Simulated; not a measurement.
# P: candidate structures

Computed with an electronic-structure code (DFT r2SCAN, scalar-relativistic, plane waves, PAW, unless a step's input says otherwise).

### Step 1. The structure to begin with

It takes space group I4_1/amd (No. 141, tetragonal). Conventional cell: a = 5.916 Å, b = 5.916 Å, c = 3.228 Å, α = 90.00°, β = 90.00°, γ = 90.00°. P (site symmetry -4m2) is surrounded by 6 P at 3.07 to 3.23 Å.

Coordinates:

```cif
data_structure
_symmetry_space_group_name_H-M 'I4_1/amd:1'
_symmetry_Int_Tables_number 141
_cell_length_a 5.9165
_cell_length_b 5.9165
_cell_length_c 3.2276
_cell_angle_alpha 90.000
_cell_angle_beta 90.000
_cell_angle_gamma 90.000
_cell_volume 112.98
loop_
_atom_site_label
_atom_site_type_symbol
_atom_site_symmetry_multiplicity
_atom_site_Wyckoff_symbol
_atom_site_fract_x
_atom_site_fract_y
_atom_site_fract_z
_atom_site_occupancy
P1 P 4 a 0.00000 0.00000 0.00000 1
```

This is candidate A: beta-tin type (I4_1/amd, No. 141).

(A quick probe on a coarse mesh, which set the mesh and smearing, is not shown.)

### Step 3. Rough relaxation on the coarse mesh (candidate A)

Input file input.yaml:

```yaml
crystal:
  lattice:
    - [-2.9582409046, 2.9582409046, 1.613775021]
    - [2.9582409046, -2.9582409046, 1.613775021]
    - [2.9582409046, 2.9582409046, -1.613775021]
  atoms:
    - { symbol: P, position: [0.0, 0.0, 0.0] }
    - { symbol: P, position: [0.75, 0.25, 0.5] }
basis:
  ecutwfc: 500
kpoints:
  mp_grid: { grid: [6, 6, 6] }
hamiltonian:
  xc: r2scan
scf:
  occupations: { method: gaussian, width: 0.1 }
  lower_state_search: "off"
output:
  forces: true
  stress: true
  eigenvalues: true
relax:
  adjacent_minimum: "off"
  f_tol: 0.04
  max_steps: 70
  cell: { stress_tol: 0.4 }
```

**Question.** How long does this run take on 1 thread of an Arm CPU, shared host, and how much memory does it need?

About 30 s, with a peak of 0.5 GiB.
